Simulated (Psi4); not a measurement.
**C4F6 (hexafluoro-1,3-butadiene): wB97X-V/def2-SVP**

What is the vertical ionisation energy of C4F6 (hexafluoro-1,3-butadiene) at wB97X-V/def2-SVP? 

Program for the calculation: Psi4 1.11.

### 1 The molecule

C4F6 has 10 atoms, charge 0, and is taken as a singlet. SMILES: `FC(F)=C(F)C(F)=C(F)F`. The coordinates come from a PBE0-D4/def2-TZVP relaxation. This is one conformer, not always the lowest.

Bond lengths: F1–C2 1.305 Å, C2–F3 1.305 Å, C2–C4 1.331 Å, C4–F5 1.337 Å, C4–C6 1.449 Å, C6–F7 1.337 Å, C6–C8 1.331 Å, C8–F9 1.305 Å, C8–F10 1.305 Å. Some angles: F1–C2–F3 112.3°, F1–C2–C4 123.7°, F3–C2–C4 124.0°, C2–C4–F5 118.1°, C2–C4–C6 125.1°, F5–C4–C6 116.8°, C4–C6–F7 116.8°, C4–C6–C8 125.1°, F7–C6–C8 118.1°, C6–C8–F9 124.0°.

### 2 The energy at wB97X-V/def2-SVP

Input file c4f6.xyz:

```xyz
10
C4F6
F     -2.053810     1.662800     1.377130
C     -0.968210     0.957120     1.216850
F     -0.221410     0.945930     2.287420
C     -0.667650     0.310880     0.093330
F     -1.492030     0.446590    -0.950910
C      0.469880    -0.568880    -0.081660
F      0.861420    -1.269360     0.988150
C      1.122480    -0.755840    -1.225950
F      0.870130    -0.099570    -2.325770
F      2.079220    -1.629640    -1.378580
```

Input file c4f6_ase.py:

```python
import numpy as np
from ase.calculators.psi4 import Psi4
from ase.io import read

a = read('c4f6.xyz')
calc = Psi4(atoms=a, method='wb97x-v', basis='def2-SVP', memory='2200MB', num_threads=1, charge=0, multiplicity=1, label='calc')
calc.psi4.set_options({'puream': True, 'e_convergence': 1e-09, 'd_convergence': 1e-08, 'scf_type': 'pk', 'dft_radial_points': 99, 'dft_spherical_points': 590})
a.calc = calc

print(f'energy: {a.get_potential_energy():.6f} eV')
```

On the command line:

```sh
$ python c4f6_ase.py
```

calc.dat:

```text
[...]
  Running in c1 symmetry.
[...]
  Nuclear repulsion =  564.449320957718328
[...]
  Multiplicity = 1
[...]
  Nalpha       = 39
  Nbeta        = 39
[...]
    Number of basis functions: 140
[...]
   @RKS iter   1:  -750.46314714932271   -2.35080e-01   3.69755e-03 DIIS/ADIIS
[...]
   @RKS iter  12:  -750.56826380715779   -1.67120e-11   7.32031e-09 DIIS
[...]
    Orbital Energies [Eh]
    ---------------------
    Doubly Occupied:
       1A    -24.832159     2A    -24.832110     3A    -24.829917
       4A    -24.829916     5A    -24.801410     6A    -24.801405
       7A    -10.477558     8A    -10.477530     9A    -10.401311
      10A    -10.401084    11A     -1.436721    12A     -1.435746
      13A     -1.374720    14A     -1.372065    15A     -1.365770
      16A     -1.358031    17A     -0.972060    18A     -0.916962
      19A     -0.805079    20A     -0.771674    21A     -0.741471
      22A     -0.730511    23A     -0.710776    24A     -0.698715
      25A     -0.681055    26A     -0.673842    27A     -0.655989
      28A     -0.608214    29A     -0.594982    30A     -0.592841
      31A     -0.590734    32A     -0.585543    33A     -0.584452
      34A     -0.567706    35A     -0.561639    36A     -0.559232
[...]
  @RKS Final Energy:  -750.56826380715779
   => Energetics <=
    Nuclear Repulsion Energy =            564.4493209577183279
    One-Electron Energy =               -2161.5135824043600223
    Two-Electron Energy =                 906.7111916734168062
    DFT Exchange-Correlation Energy =     -60.5303457077683120
    Empirical Dispersion Energy =           0.0000000000000000
    VV10 Nonlocal Energy =                  0.3151516738354427
    Total Energy =                       -750.5682638071577912
[...]
 Multipole Moments:
 ------------------------------------------------------------------------------------
     Multipole            Electronic (a.u.)      Nuclear  (a.u.)        Total (a.u.)
 ------------------------------------------------------------------------------------
 L = 1.  Multiply by 2.5417464519 to convert [e a0] to [Debye]
 Dipole X            :          0.0942932           -0.0304044            0.0638888
 Dipole Y            :          0.1230040           -0.0396456            0.0833584
 Dipole Z            :         -0.0055604            0.0017932           -0.0037672
 Magnitude           :                                                    0.1050933
[...]
```

The script printed:

```text
energy: -20424.002764 eV
```

Run time: 2.6 min. Hardware: 1 thread of Intel Xeon 6975P-C (Granite Rapids), shared host; peak memory 1.5 GiB.

### 3 The doublet cation at the same level

Input file run.py:

```python
import psi4

psi4.set_memory(2200000000)
psi4.set_num_threads(1)
psi4.core.set_output_file('c4f6.out', False)

molecule = psi4.geometry("""
1 2
F     -2.053810     1.662800     1.377130
C     -0.968210     0.957120     1.216850
F     -0.221410     0.945930     2.287420
C     -0.667650     0.310880     0.093330
F     -1.492030     0.446590    -0.950910
C      0.469880    -0.568880    -0.081660
F      0.861420    -1.269360     0.988150
C      1.122480    -0.755840    -1.225950
F      0.870130    -0.099570    -2.325770
F      2.079220    -1.629640    -1.378580
symmetry c1
no_reorient
no_com
""")

options = {'reference': 'uks', 'puream': True, 'e_convergence': 1e-09, 'd_convergence': 1e-08, 'scf_type': 'pk', 'dft_radial_points': 99, 'dft_spherical_points': 590, 'maxiter': 100}
psi4.set_options(options)

result, w = psi4.energy('wb97x-v/def2-SVP', return_wfn=True)
print(f'total energy {result:.8f} hartree = {result * 27.211386:.5f} eV')
```

On the command line:

```sh
$ python run.py
```

c4f6.out:

```text
[...]
  Running in c1 symmetry.
[...]
  Nuclear repulsion =  564.449320957718328
[...]
  Multiplicity = 2
[...]
  Nalpha       = 39
  Nbeta        = 38
[...]
    Number of basis functions: 140
[...]
   @UKS iter   1:  -750.11416432134490    1.13903e-01   3.80090e-03 ADIIS/DIIS
[...]
   @UKS iter  14:  -750.22595145601679   -1.20508e-11   7.64045e-09 DIIS
[...]
   @S^2 Observed:                7.709415855E-01
[...]
    Orbital Energies [Eh]
    ---------------------
    Alpha Occupied:
       1A    -25.066708     2A    -25.066659     3A    -25.062328
       4A    -25.062326     5A    -25.035777     6A    -25.035772
       7A    -10.749841     8A    -10.749811     9A    -10.665080
      10A    -10.664852    11A     -1.668367    12A     -1.667159
      13A     -1.605117    14A     -1.602656    15A     -1.597178
      16A     -1.589023    17A     -1.231240    18A     -1.180338
      19A     -1.039615    20A     -0.999020    21A     -0.976763
      22A     -0.958976    23A     -0.942861    24A     -0.925023
      25A     -0.919131    26A     -0.909400    27A     -0.884459
      28A     -0.839472    29A     -0.821338    30A     -0.818174
      31A     -0.816682    32A     -0.811247    33A     -0.810568
      34A     -0.791510    35A     -0.784704    36A     -0.783230
[...]
  @UKS Final Energy:  -750.22595145601679
   => Energetics <=
    Nuclear Repulsion Energy =            564.4493209577183279
    One-Electron Energy =               -2143.3455857853286943
    Two-Electron Energy =                 888.6187345763843268
    DFT Exchange-Correlation Energy =     -60.2611148209135976
    Empirical Dispersion Energy =           0.0000000000000000
    VV10 Nonlocal Energy =                  0.3126936161227861
    Total Energy =                       -750.2259514560167872
[...]
 Multipole Moments:
 ------------------------------------------------------------------------------------
     Multipole            Electronic (a.u.)      Nuclear  (a.u.)        Total (a.u.)
 ------------------------------------------------------------------------------------
 L = 1.  Multiply by 2.5417464519 to convert [e a0] to [Debye]
 Dipole X            :         -0.1516050            0.2469494            0.0953445
 Dipole Y            :         -0.1976429            0.3220660            0.1244232
 Dipole Z            :          0.0087827           -0.0143997           -0.0056170
 Magnitude           :                                                    0.1568542
[...]
```

Standard output:

```text
total energy -750.22595146 hartree = -20414.68795 eV
```

Run time: 3.2 min. Hardware: 1 thread of Intel Xeon 6975P-C (Granite Rapids), shared host; peak memory 1.5 GiB.

### 4 Results

At wB97X-V/def2-SVP:

```
                                          quantity          value
                        singlet C4F6: total energy  -750.56826 Eh
                       singlet C4F6: dipole moment         0.27 D
                         singlet C4F6: HOMO energy       -9.22 eV
                         singlet C4F6: LUMO energy        1.34 eV
                       singlet C4F6: HOMO–LUMO gap       10.56 eV
                      doublet cation: total energy  -750.22595 Eh
doublet cation: HOMO energy (highest over α and β)      -16.20 eV
 doublet cation: LUMO energy (lowest over α and β)       -9.40 eV
                              doublet cation: ⟨S²⟩          0.771
vertical ionisation energy (to the doublet cation)       9.315 eV
```

**Reading.** The vertical ionisation energy comes to 9.31 eV (215 kcal/mol). −ε(HOMO) before ionisation, 9.22 eV, is 0.10 eV below this ionisation energy.
